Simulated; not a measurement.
# LiAlH4: the cost of one run

Computed with an electronic-structure code (DFT PBE, scalar-relativistic, plane waves, PAW, unless a step's input says otherwise).

**1. The system as given**

The structure is trigonal, space group P3_212 (No. 153). The conventional cell has a = 4.618 Å, b = 4.618 Å, c = 10.115 Å, α = 90.00°, β = 90.00°, γ = 120.00°. Li (site symmetry 2) has 4 H at 1.35 to 1.54 Å as nearest neighbours. Al (site symmetry 2) is surrounded by 4 H at 1.40 to 1.52 Å. H (site symmetry 1) has 1 Li at 1.35 Å and 1 Al at 1.52 Å as nearest neighbours. H (site symmetry 1) has 1 Al at 1.40 Å and 1 Li at 1.54 Å as nearest neighbours.

Coordinates:

```
Li Al H
1.0
     4.61850    0.00000    0.00000
    -2.30925    3.99973    0.00000
     0.00000    0.00000   10.11465
Li Al H
3 3 12
Cartesian
  -1.1546 1.9999 0.0000
  1.1546 1.9999 6.7431
  2.3092 0.0000 3.3716
  1.1546 1.9999 1.6858
  2.3092 0.0000 8.4289
  -1.1546 1.9999 5.0573
  2.3801 1.8840 0.7882
  2.2384 1.8840 5.9549
  0.1308 2.3231 0.7924
  -0.1308 2.3231 5.9507
  2.8217 1.1192 9.3265
  2.7508 0.9965 4.1597
  -0.2320 2.9514 9.3223
  -0.3628 2.7250 4.1640
  1.8676 0.9965 2.5834
  0.3628 2.7250 2.5791
  0.2320 2.9514 7.5355
  1.7968 1.1192 7.5313
```

The cell is invented: 4-connected net, bridging atoms on its edges, bridges bent (P3_212, No. 153). Lengths come from tabulated atomic sizes and are only a guess.

**2. The guess as it stands, on a coarse mesh**

File input.yaml:

```yaml
crystal:
  lattice:
    - [4.61849539, 0.0, 0.0]
    - [-2.30924769, 3.99973433, 0.0]
    - [0.0, 0.0, 10.11465373]
  atoms:
    - { symbol: Li, position: [0.0, 0.5, 0.0] }
    - { symbol: Li, position: [0.5, 0.5, 0.66666667] }
    - { symbol: Li, position: [0.5, 0.0, 0.33333333] }
    - { symbol: Al, position: [0.5, 0.5, 0.16666667] }
    - { symbol: Al, position: [0.5, 0.0, 0.83333333] }
    - { symbol: Al, position: [0.0, 0.5, 0.5] }
    - { symbol: H, position: [0.75085519, 0.47104284, 0.0779255] }
    - { symbol: H, position: [0.72018766, 0.47104284, 0.58874117] }
    - { symbol: H, position: [0.31871488, 0.58080802, 0.07834202] }
    - { symbol: H, position: [0.26209314, 0.58080802, 0.58832465] }
    - { symbol: H, position: [0.75085519, 0.27981234, 0.9220745] }
    - { symbol: H, position: [0.72018766, 0.24914481, 0.41125883] }
    - { symbol: H, position: [0.31871488, 0.73790686, 0.92165798] }
    - { symbol: H, position: [0.26209314, 0.68128512, 0.41167535] }
    - { symbol: H, position: [0.52895716, 0.24914481, 0.25540783] }
    - { symbol: H, position: [0.41919198, 0.68128512, 0.25499132] }
    - { symbol: H, position: [0.41919198, 0.73790686, 0.74500868] }
    - { symbol: H, position: [0.52895716, 0.27981234, 0.74459217] }
basis:
  ecutwfc: 420
kpoints:
  mp_grid: { grid: [6, 6, 2] }
hamiltonian:
  xc: pbe
scf:
  occupations: { method: gaussian, width: 0.1 }
  lower_state_search: "off"
output:
  forces: true
  stress: true
  eigenvalues: true
```

Launch:

```
dft run input.yaml --threads 1 --pin off --max-ram 2560MiB --backend cpu --events-out ev --progress --plain --runs-dir out
```

What time and memory should one allow on 1 thread of Arm Neoverse V1, shared host?

About 6.2 s, with a peak of 0.36 GiB.
